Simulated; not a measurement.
# Tellurium, beta-Sn type under PBEsol: ground state and equation of state, part 2 of 2

Aim: take tellurium in the beta-Sn type structure, relax it, solve it on a dense k-mesh, then scale the cell to 7 volumes from 88 to 112 % of the relaxed one and try a fit of the equation of state. Spin polarisation is left out. The k-meshes are 11×11×8 for the relaxation; 21×21×10 for the dense run; 14×14×7 for the volumes.

DFT, PBEsol, plane waves (420 eV) with PAW, scalar-relativistic.

## (3) Single point on a dense mesh

File input.yaml:

```yaml
crystal:
  lattice:
    - [-2.8903883896, 2.5235679945, 1.5205373165]
    - [2.5235679945, -2.8903883896, 1.5205373165]
    - [3.8527220823, 3.8527220823, -2.192369542]
  atoms:
    - { symbol: Te, position: [0.0141608072, 0.9858391928, 1.0] }
    - { symbol: Te, position: [0.7358391928, 0.2641608072, 0.5] }
hamiltonian:
  xc: pbesol
  pseudopotentials:
    kind: paw
    paw:
      Te: "pseudopotentials/Te.paw"
basis:
  ecutwfc: 420
  fft_grid_basis: typed
kpoints:
  mp_grid: { grid: [21, 21, 10], shift: [0, 0, 0] }
magnetization:
  spin_polarized: false
scf:
  occupations: { method: fermi_dirac, width: 0.1 }
```

Standard output (excerpt; [...] marks lines left out):

```text
Warning: <dir> the record states the generating functional pbe (its physics header spells it `PBE`), which answers neither for hamiltonian.xc's functional nor for the pbesol family's — results may be inconsistent (PPs are generated against a specific XC)
Warning: RAYON_NUM_THREADS=2 ignored (pool sized by the plan → 2); use --threads N
[...]
Pseudopotentials: kind: paw
Pseudopotential: Te, paw, valence charge 16, recommended cutoff 420 eV (normal), <dir>
Functional definition: PBEsol
[...]
Crystal: 2 atoms, lattice volume = 59.078 Å³
Basis set: ecut = 420 eV, 1133 PW (Γ)
[...]
Symmetry: 4 space group operations
Space group: C2/c (ITA 15), of the structure as read, at distance tolerance 3.9e-5 Å
k-points: 1166 of 4410
[...]
SCF iter   1: F=—  HF=-13802.814998 eV  |F-HF|=—  |Δ(HF+E_count)|=         —  Δρ=2.29e-3  dr2=1.93e-3  ethr=1.77e-3  ⟨swp⟩=6.0  Hψ=116910  notcnv=0
[...]
SCF iter   7: F=-13802.812718 eV  HF=-13802.812718 eV  |F-HF|=2.71e-8  |Δ(HF+E_count)|=   1.30e-7  Δρ=6.02e-6  dr2=2.25e-8  ethr=3.13e-10  ⟨swp⟩=3.0  Hψ=53732  notcnv=0
[...]
SCF converged after 7 iterations
Free energy (F): -13802.812718 eV
[...]
E sigma→0 (E₀):  -13802.789822 eV
Entropy (-TS):   -0.045793 eV (-22.896 meV/atom)
Fermi energy:    10.741746 eV
[...]
```

Run time: 28 s. Hardware: 2 threads of Arm Neoverse V1, shared host; peak memory 1.1 GiB.

## (4) The cell scaled to 88 % of its volume

File input.yaml:

```yaml
crystal:
  lattice:
    - [-2.7698128649, 2.4182947599, 1.4571065383]
    - [2.4182947599, -2.7698128649, 1.4571065383]
    - [3.6920018177, 3.6920018177, -2.1009125915]
  atoms:
    - { symbol: Te, position: [0.0141608072, 0.9858391928, 1.0] }
    - { symbol: Te, position: [0.7358391928, 0.2641608072, 0.5] }
hamiltonian:
  xc: pbesol
  pseudopotentials:
    kind: paw
    paw:
      Te: "pseudopotentials/Te.paw"
basis:
  ecutwfc: 420
  fft_grid_basis: typed
kpoints:
  mp_grid: { grid: [14, 14, 7], shift: [0, 0, 0] }
magnetization:
  spin_polarized: false
scf:
  occupations: { method: fermi_dirac, width: 0.1 }
  lower_state_search: "off"
output:
  stress: true
```

Standard output (excerpt; [...] marks lines left out):

```text
Warning: <dir> the record states the generating functional pbe (its physics header spells it `PBE`), which answers neither for hamiltonian.xc's functional nor for the pbesol family's — results may be inconsistent (PPs are generated against a specific XC)
Warning: RAYON_NUM_THREADS=2 ignored (pool sized by the plan → 2); use --threads N
[...]
[... 3 set-up lines as earlier in the session ...]
[...]
Crystal: 2 atoms, lattice volume = 51.989 Å³
Basis set: ecut = 420 eV, 1029 PW (Γ)
[...]
SCF iter   8: F=-13802.618209 eV  HF=-13802.618209 eV  |F-HF|=1.48e-8  |Δ(HF+E_count)|=   8.79e-8  Δρ=5.07e-6  dr2=8.62e-9  ethr=3.08e-10  ⟨swp⟩=4.3  Hψ=23430  notcnv=0
[...]
SCF converged after 8 iterations
Free energy (F): -13802.618209 eV
[...]
E sigma→0 (E₀):  -13802.598475 eV
Entropy (-TS):   -0.039467 eV (-19.734 meV/atom)
Fermi energy:    13.055486 eV
[...]
--- Stress (GPa, compression-positive) ---
        8.554218       2.143828      -0.248813
        2.143828       8.554218      -0.248813
       -0.248813      -0.248813      12.565919
  P = ⅓ Tr σ = 9.8915 GPa (98.915 kbar)
```

Wall time 12 s (2 threads of Arm Neoverse V1, shared host); peak memory 0.54 GiB.

## (5) The cell scaled to 92 % of its volume

input.yaml, as its differences from that of step 4:

```diff
@@ -2,5 +2,5 @@
   lattice:
-    - [-2.7698128649, 2.4182947599, 1.4571065383]
-    - [2.4182947599, -2.7698128649, 1.4571065383]
-    - [3.6920018177, 3.6920018177, -2.1009125915]
+    - [-2.8111594511, 2.4543940336, 1.4788576039]
+    - [2.4543940336, -2.8111594511, 1.4788576039]
+    - [3.7471144477, 3.7471144477, -2.1322741195]
   atoms:
@@ -26 +26,5 @@
   stress: true
+  write_density: true
+  write_potential: true
+  elf: true
+  volumetric_format: npy
```

Standard output:

```text
Warning: <dir> the record states the generating functional pbe (its physics header spells it `PBE`), which answers neither for hamiltonian.xc's functional nor for the pbesol family's — results may be inconsistent (PPs are generated against a specific XC)
Warning: RAYON_NUM_THREADS=2 ignored (pool sized by the plan → 2); use --threads N
[... 6 set-up lines as earlier in the session ...]
Crystal: 2 atoms, lattice volume = 54.352 Å³
Basis set: ecut = 420 eV, 1049 PW (Γ)
Bands: 20, of which v1, the nominal top of the filled ones, is band 16 counted from 1 (15 counted from 0)
[... 1 set-up line as earlier in the session ...]
Space group: C2/c (ITA 15), of the structure as read, at distance tolerance 3.8e-5 Å
k-points: 372 of 1372
[... 7 set-up lines as earlier in the session ...]
SCF iter   1: F=—  HF=-13802.735390 eV  |F-HF|=—  |Δ(HF+E_count)|=         —  Δρ=2.46e-3  dr2=2.20e-3  ethr=1.77e-3  ⟨swp⟩=6.0  Hψ=37262  notcnv=0
preconditioner: auto → Kerker (q_TF=auto, 2.498 Å⁻¹)  [metal: Δε(μ)=0.017 eV  Ē_g=9.925 eV  σ=0.100 eV  W_gap=0.04  n_scr=12 (ndim 8)  ℏωp=17.4 eV  f_vac=0.000  D(μ)=1.27/eV (n_scr^D=4)]
SCF iter   2: F=—  HF=-13802.733277 eV  |F-HF|=—  |Δ(HF+E_count)|=   2.11e-3  Δρ=1.65e-3  dr2=1.02e-3  ethr=6.86e-6  ⟨swp⟩=2.6  Hψ=16609  notcnv=0
SCF iter   3: F=—  HF=-13802.733358 eV  |F-HF|=—  |Δ(HF+E_count)|=   8.11e-5  Δρ=7.62e-4  dr2=1.80e-4  ethr=3.20e-6  ⟨swp⟩=2.0  Hψ=13447  notcnv=0
SCF iter   4: F=—  HF=-13802.733150 eV  |F-HF|=—  |Δ(HF+E_count)|=   2.09e-4  Δρ=4.11e-4  dr2=5.42e-5  ethr=5.63e-7  ⟨swp⟩=2.0  Hψ=11981  notcnv=0
SCF iter   5: F=—  HF=-13802.733069 eV  |F-HF|=—  |Δ(HF+E_count)|=   8.11e-5  Δρ=6.86e-5  dr2=3.20e-6  ethr=1.69e-7  ⟨swp⟩=2.0  Hψ=13446  notcnv=0
SCF iter   6: F=—  HF=-13802.733069 eV  |F-HF|=—  |Δ(HF+E_count)|=   7.65e-8  Δρ=5.95e-5  dr2=1.55e-6  ethr=9.99e-9  ⟨swp⟩=1.0  Hψ=7440  notcnv=0
SCF iter   7: F=—  HF=-13802.733067 eV  |F-HF|=—  |Δ(HF+E_count)|=   1.20e-6  Δρ=2.54e-5  dr2=2.33e-7  ethr=4.85e-9  ⟨swp⟩=2.0  Hψ=13249  notcnv=0
SCF iter   8: F=-13802.733067 eV  HF=-13802.733067 eV  |F-HF|=2.06e-8  |Δ(HF+E_count)|=   2.26e-7  Δρ=5.40e-6  dr2=1.14e-8  ethr=3.13e-10  ⟨swp⟩=9.1  Hψ=48793  notcnv=0
SCF 1 converged in 8 iterations: F = -13802.733067 eV  dr2 = 1.14e-8
SCF converged after 8 iterations
Free energy (F): -13802.733067 eV
Harris-Foulkes:  -13802.733067 eV  (|F-HF|=2.06e-8)
Internal energy: -13802.691366 eV  (E = F + TS)
E sigma→0 (E₀):  -13802.712217 eV
Entropy (-TS):   -0.041701 eV (-20.851 meV/atom)
Fermi energy:    12.223335 eV
--- Per-component energies (eV) ---
  E_band       = -433.486282
  E_kinetic    = 364.566927
  E_local      = -2054.971437  (includes V_loc(G=0)·N_el)
  E_nonlocal   = -615.974958
  E_hartree    = 1421.416006
  E_xc         = -248.633664
  E_vxc        = -210.753853  (∫ρ·V_xc dr)
  E_paw        = -9168.697071  (= ΣΔE_a)
  E_vpaw       = -759.191939  (= ΣTr[D̂ρ^β])
  E_aug_tail   = -0.000417  (compensation charges beyond the density's cutoff)
  E_ewald      = -3501.146383
  E_core_change = 0.749630  (= ΣΔE_core)
  E_smearing   = -0.041701  (= −TS)
  E_closure    = -0.000000  (closes the sum)
  Σ components = -13802.733067   (vs F -13802.733067, Δ=0.00e0)
--- Stress (GPa, compression-positive) ---
        4.921763       1.162396      -0.211331
        1.162396       4.921763      -0.211331
       -0.211331      -0.211331       7.666657
  P = ⅓ Tr σ = 5.8367 GPa (58.367 kbar)
--- Band table (eV; the first three rows and the last of 372) ---
  k-point 0: bands = ["-25.4105", "-25.3673", "-25.3417", "-25.3320", "-25.3126", "-25.2807", "-25.2458", "-25.2410", "-25.2355", "-25.2309", "-2.6964", "1.4868", "5.7703", "9.0151", "12.7246", "14.5250", "15.0500", "15.3179", "16.1587", "19.1604"]
  k-point 1: bands = ["-25.4096", "-25.3755", "-25.3314", "-25.3304", "-25.3141", "-25.2787", "-25.2495", "-25.2402", "-25.2354", "-25.2330", "-2.5765", "1.0243", "6.3752", "9.1354", "12.5506", "13.9073", "14.9873", "15.3719", "16.1361", "19.7903"]
  k-point 2: bands = ["-25.4070", "-25.3869", "-25.3296", "-25.3178", "-25.3107", "-25.2726", "-25.2595", "-25.2399", "-25.2385", "-25.2353", "-2.2192", "0.0949", "7.7006", "9.4754", "11.9632", "12.6353", "15.3212", "15.5196", "16.0592", "19.8498"]
  k-point 371: bands = ["-25.4059", "-25.3981", "-25.3267", "-25.3193", "-25.2880", "-25.2769", "-25.2555", "-25.2477", "-25.2376", "-25.2342", "-0.5382", "-0.2342", "5.1888", "5.4806", "13.3402", "13.9278", "14.8685", "15.5712", "18.9558", "19.6213"]
```

Run time: 15 s. Hardware: 2 threads of Arm Neoverse V1, shared host; peak memory 0.56 GiB.

Axes a, b and c in the maps are those of this run's conventional cell (a, b, c = 3.000, 7.447, 4.865 Å).

Density in a lattice plane of the grid's cell (edges 7.45 and 4.87 Å, at 0.000 of the third edge), which holds Te.

Ten even steps from '0' (0.06 e/Å³) to '9' (16.78 e/Å³):
```
652000000000000000000003
110000000000000000000000
000000000000000000000000
000000000000000000000000
000001100000000000000000
000025530000000000000000
000038951000000000000000
000025530000000000000000
000001100000000000000000
000000000000000000000000
000000000000000000000000
110000000000000000000000
652000000000000000000003
983000000000000000000015
```
Columns run along the first of these edges and rows up along the second, over one cell in 24 and 14 even steps from the bottom left corner. Atoms in the plane (fractional): Te at (0.01, 1.00), Te at (0.24, 0.50).

ELF in the same plane.

Ten even steps from '0' (0.02) to '9' (0.67):
```
003786200135665420039972
556785311123443210026986
777876654212221100013687
667877778631000112222245
358765568962001234432111
268730027994002456653100
278620106994012467753200
268730027994002456653100
358765568962001234432111
667877778631000112222245
777876654212221100013687
556785311123443210026986
003786200135665420039972
001687200235776420149960
```
Columns run along the first of these edges and rows up along the second, over one cell in 24 and 14 even steps from the bottom left corner. Atoms in the plane (fractional): Te at (0.01, 1.00), Te at (0.24, 0.50).

Both are smooth fields of the valence electrons: close to the nuclei they are not physical.

Outside the cores ELF peaks at 0.70 beside Te, off the lines to its neighbours, 1.3 Å from Te; 0.57 on the Te–Te line, 1.3 Å from Te.

## (6) The cell scaled to 96 % of its volume

input.yaml, as its differences from that of step 5:

```diff
@@ -2,5 +2,5 @@
   lattice:
-    - [-2.8111594511, 2.4543940336, 1.4788576039]
-    - [2.4543940336, -2.8111594511, 1.4788576039]
-    - [3.7471144477, 3.7471144477, -2.1322741195]
+    - [-2.8513242983, 2.4894615433, 1.4999869958]
+    - [2.4894615433, -2.8513242983, 1.4999869958]
+    - [3.8006518873, 3.8006518873, -2.1627392943]
   atoms:
@@ -26,5 +26 @@
   stress: true
-  write_density: true
-  write_potential: true
-  elf: true
-  volumetric_format: npy
```

Standard output (excerpt; [...] marks lines left out):

```text
Warning: <dir> the record states the generating functional pbe (its physics header spells it `PBE`), which answers neither for hamiltonian.xc's functional nor for the pbesol family's — results may be inconsistent (PPs are generated against a specific XC)
Warning: RAYON_NUM_THREADS=2 ignored (pool sized by the plan → 2); use --threads N
[...]
[... 3 set-up lines as earlier in the session ...]
[...]
Crystal: 2 atoms, lattice volume = 56.715 Å³
Basis set: ecut = 420 eV, 1101 PW (Γ)
[...]
SCF iter   6: F=-13802.794440 eV  HF=-13802.794440 eV  |F-HF|=5.71e-9  |Δ(HF+E_count)|=   4.93e-7  Δρ=7.27e-6  dr2=3.49e-8  ethr=3.13e-10  ⟨swp⟩=3.9  Hψ=32077  notcnv=0
[...]
SCF converged after 6 iterations
Free energy (F): -13802.794440 eV
[...]
E sigma→0 (E₀):  -13802.772439 eV
Entropy (-TS):   -0.044002 eV (-22.001 meV/atom)
Fermi energy:    11.456585 eV
[...]
--- Stress (GPa, compression-positive) ---
        2.030415       0.382473      -0.180356
        0.382473       2.030415      -0.180356
       -0.180356      -0.180356       3.758614
  P = ⅓ Tr σ = 2.6065 GPa (26.065 kbar)
```

It took 10 s on 2 threads of Arm Neoverse V1, shared host; peak memory 0.56 GiB.

## (7) The cell scaled to 100 % of its volume

input.yaml, as its differences from that of step 6:

```diff
@@ -2,5 +2,5 @@
   lattice:
-    - [-2.8513242983, 2.4894615433, 1.4999869958]
-    - [2.4894615433, -2.8513242983, 1.4999869958]
-    - [3.8006518873, 3.8006518873, -2.1627392943]
+    - [-2.8903883896, 2.5235679945, 1.5205373165]
+    - [2.5235679945, -2.8903883896, 1.5205373165]
+    - [3.8527220823, 3.8527220823, -2.192369542]
   atoms:
@@ -26 +26,5 @@
   stress: true
+  write_density: true
+  write_potential: true
+  elf: true
+  volumetric_format: npy
```

Standard output (excerpt; [...] marks lines left out):

```text
Warning: <dir> the record states the generating functional pbe (its physics header spells it `PBE`), which answers neither for hamiltonian.xc's functional nor for the pbesol family's — results may be inconsistent (PPs are generated against a specific XC)
Warning: RAYON_NUM_THREADS=2 ignored (pool sized by the plan → 2); use --threads N
[...]
[... 3 set-up lines as earlier in the session ...]
[...]
Crystal: 2 atoms, lattice volume = 59.078 Å³
Basis set: ecut = 420 eV, 1133 PW (Γ)
[...]
Free energy (F): -13802.813175 eV
[...]
E sigma→0 (E₀):  -13802.790006 eV
Entropy (-TS):   -0.046339 eV (-23.169 meV/atom)
Fermi energy:    10.748084 eV
[...]
--- Stress (GPa, compression-positive) ---
       -0.273616      -0.238538      -0.155292
       -0.238538      -0.273616      -0.155292
       -0.155292      -0.155292       0.640139
  P = ⅓ Tr σ = 0.0310 GPa (0.310 kbar)
--- Band table (eV; the first three rows and the last of 372) ---
  k-point 0: bands = ["-26.7198", "-26.6883", "-26.6647", "-26.6584", "-26.6505", "-26.6042", "-26.5805", "-26.5772", "-26.5769", "-26.5730", "-3.4508", "0.1626", "4.8965", "7.8471", "11.2542", "12.8233", "13.5087", "13.7637", "14.2443", "17.4823"]
[...]
```

Run time: 16 s. Hardware: 2 threads of Arm Neoverse V1, shared host; peak memory 0.58 GiB.

## (8) The cell scaled to 104 % of its volume

input.yaml, as its differences from that of step 7:

```diff
@@ -2,5 +2,5 @@
   lattice:
-    - [-2.8903883896, 2.5235679945, 1.5205373165]
-    - [2.5235679945, -2.8903883896, 1.5205373165]
-    - [3.8527220823, 3.8527220823, -2.192369542]
+    - [-2.9284241776, 2.5567766448, 1.5405466811]
+    - [2.5567766448, -2.9284241776, 1.5405466811]
+    - [3.9034216079, 3.9034216079, -2.2212198181]
   atoms:
@@ -26,5 +26 @@
   stress: true
-  write_density: true
-  write_potential: true
-  elf: true
-  volumetric_format: npy
```

Standard output (excerpt; [...] marks lines left out):

```text
Warning: <dir> the record states the generating functional pbe (its physics header spells it `PBE`), which answers neither for hamiltonian.xc's functional nor for the pbesol family's — results may be inconsistent (PPs are generated against a specific XC)
Warning: RAYON_NUM_THREADS=2 ignored (pool sized by the plan → 2); use --threads N
[...]
[... 3 set-up lines as earlier in the session ...]
[...]
Crystal: 2 atoms, lattice volume = 61.441 Å³
Basis set: ecut = 420 eV, 1189 PW (Γ)
[...]
SCF iter   7: F=-13802.797925 eV  HF=-13802.797925 eV  |F-HF|=1.05e-7  |Δ(HF+E_count)|=   3.75e-7  Δρ=1.09e-5  dr2=7.64e-8  ethr=3.13e-10  ⟨swp⟩=3.4  Hψ=32367  notcnv=0
[...]
SCF converged after 7 iterations
Free energy (F): -13802.797925 eV
[...]
E sigma→0 (E₀):  -13802.773586 eV
Entropy (-TS):   -0.048678 eV (-24.339 meV/atom)
Fermi energy:    10.091723 eV
[...]
--- Stress (GPa, compression-positive) ---
       -2.108679      -0.733105      -0.135030
       -0.733105      -2.108679      -0.135030
       -0.135030      -0.135030      -1.847748
  P = ⅓ Tr σ = -2.0217 GPa (-20.217 kbar)
```

It took 12 s on 2 threads of Arm Neoverse V1, shared host; peak memory 0.58 GiB.

## (9) The cell scaled to 108 % of its volume

input.yaml, as its differences from that of step 8:

```diff
@@ -2,5 +2,5 @@
   lattice:
-    - [-2.9284241776, 2.5567766448, 1.5405466811]
-    - [2.5567766448, -2.9284241776, 1.5405466811]
-    - [3.9034216079, 3.9034216079, -2.2212198181]
+    - [-2.9654967736, 2.5891443422, 1.5600493424]
+    - [2.5891443422, -2.9654967736, 1.5600493424]
+    - [3.9528372539, 3.9528372539, -2.2493395098]
   atoms:
@@ -26 +26,5 @@
   stress: true
+  write_density: true
+  write_potential: true
+  elf: true
+  volumetric_format: npy
```

Standard output (excerpt; [...] marks lines left out):

```text
Warning: <dir> the record states the generating functional pbe (its physics header spells it `PBE`), which answers neither for hamiltonian.xc's functional nor for the pbesol family's — results may be inconsistent (PPs are generated against a specific XC)
Warning: RAYON_NUM_THREADS=2 ignored (pool sized by the plan → 2); use --threads N
[...]
[... 3 set-up lines as earlier in the session ...]
[...]
Crystal: 2 atoms, lattice volume = 63.804 Å³
Basis set: ecut = 420 eV, 1245 PW (Γ)
[...]
Free energy (F): -13802.755598 eV
[...]
E sigma→0 (E₀):  -13802.730095 eV
Entropy (-TS):   -0.051006 eV (-25.503 meV/atom)
Fermi energy:    9.482006 eV
[...]
--- Stress (GPa, compression-positive) ---
       -3.567388      -1.126549      -0.118450
       -1.126549      -3.567388      -0.118450
       -0.118450      -0.118450      -3.830890
  P = ⅓ Tr σ = -3.6552 GPa (-36.552 kbar)
--- Band table (eV; the first three rows and the last of 372) ---
  k-point 0: bands = ["-27.8514", "-27.8284", "-27.8120", "-27.8014", "-27.7952", "-27.7452", "-27.7342", "-27.7290", "-27.7271", "-27.7239", "-4.1138", "-0.9776", "4.1493", "6.8450", "9.9663", "11.3547", "11.9562", "12.6039", "12.6961", "15.9853"]
[...]
```

It took 17 s on 2 threads of Arm Neoverse V1, shared host; peak memory 0.61 GiB.

## (10) The cell scaled to 112 % of its volume

input.yaml, as its differences from that of step 9:

```diff
@@ -2,5 +2,5 @@
   lattice:
-    - [-2.9654967736, 2.5891443422, 1.5600493424]
-    - [2.5891443422, -2.9654967736, 1.5600493424]
-    - [3.9528372539, 3.9528372539, -2.2493395098]
+    - [-3.001664933, 2.6207223854, 1.5790762095]
+    - [2.6207223854, -3.001664933, 1.5790762095]
+    - [4.0010473376, 4.0010473376, -2.2767731832]
   atoms:
@@ -26,5 +26 @@
   stress: true
-  write_density: true
-  write_potential: true
-  elf: true
-  volumetric_format: npy
```

Standard output (excerpt; [...] marks lines left out):

```text
Warning: <dir> the record states the generating functional pbe (its physics header spells it `PBE`), which answers neither for hamiltonian.xc's functional nor for the pbesol family's — results may be inconsistent (PPs are generated against a specific XC)
Warning: RAYON_NUM_THREADS=2 ignored (pool sized by the plan → 2); use --threads N
[...]
[... 3 set-up lines as earlier in the session ...]
[...]
Crystal: 2 atoms, lattice volume = 66.168 Å³
Basis set: ecut = 420 eV, 1301 PW (Γ)
[...]
SCF iter   8: F=-13802.691766 eV  HF=-13802.691766 eV  |F-HF|=8.99e-9  |Δ(HF+E_count)|=   9.07e-8  Δρ=3.00e-6  dr2=7.15e-9  ethr=3.13e-10  ⟨swp⟩=4.9  Hψ=24543  notcnv=0
[...]
SCF converged after 8 iterations
Free energy (F): -13802.691766 eV
[...]
E sigma→0 (E₀):  -13802.665096 eV
Entropy (-TS):   -0.053339 eV (-26.669 meV/atom)
Fermi energy:    8.914445 eV
[...]
--- Stress (GPa, compression-positive) ---
       -4.721834      -1.438242      -0.104556
       -1.438242      -4.721834      -0.104556
       -0.104557      -0.104557      -5.407256
  P = ⅓ Tr σ = -4.9503 GPa (-49.503 kbar)
```

Run time: 13 s. Hardware: 2 threads of Arm Neoverse V1, shared host; peak memory 0.6 GiB.

## (11) Fitting the volumes

The cell was scaled evenly, with its shape and the fractional positions fixed.

```tsv
V (Å³/atom)	E − E₀ (meV/atom)	P from the stress (GPa)	P from the fit (GPa)
25.994	95.8	9.89	9.83
27.176	38.9	5.84	5.76
28.358	8.8	2.61	2.53
29.539	0.0	0.03	-0.05
30.721	8.2	-2.02	-2.10
31.902	29.9	-3.66	-3.73
33.084	62.4	-4.95	-5.04
```

Fit (Birch-Murnaghan, third order): V₀ = 29.515 Å³/atom, B₀ = 58 GPa, B₀′ = 4.7, largest residual 0.02 meV/atom.

Fit and stress differ a little: one follows E(σ → 0), the other the smeared free energy.

## (12) Summary of results

What follows sums up all 2 parts.

| quantity | value |
| --- | --- |
| space group (spins left aside) | C2/c (No. 15) |
| conventional cell | a = 3.085 Å, b = 7.656 Å, c = 5.002 Å, β = 90.09° |
| volume | 29.539 Å³/atom |
| shortest distance | 3.023 Å |
| gap on the mesh | none (levels filled in part) |
| relative to trigonal tellurium | +118 meV/atom |
| V₀, B₀, B₀′ | 29.515 Å³/atom, 58 GPa, 4.7 |

From the guessed start the volume shrank by 2.4 % in 29 steps. The cell has left its prototype: it ends as C2/c. What follows belongs to that structure, not to the type named at the start. The mesh has less symmetry than the lattice, which may have let the distortion in. It lies 118 meV/atom above the element's reference form at the same level (trigonal tellurium, from a run of its own). Levels at the Fermi energy are filled in part, as in a metal. B₀ comes out at 58 GPa; letting shape and positions relax at each volume could only lower it.
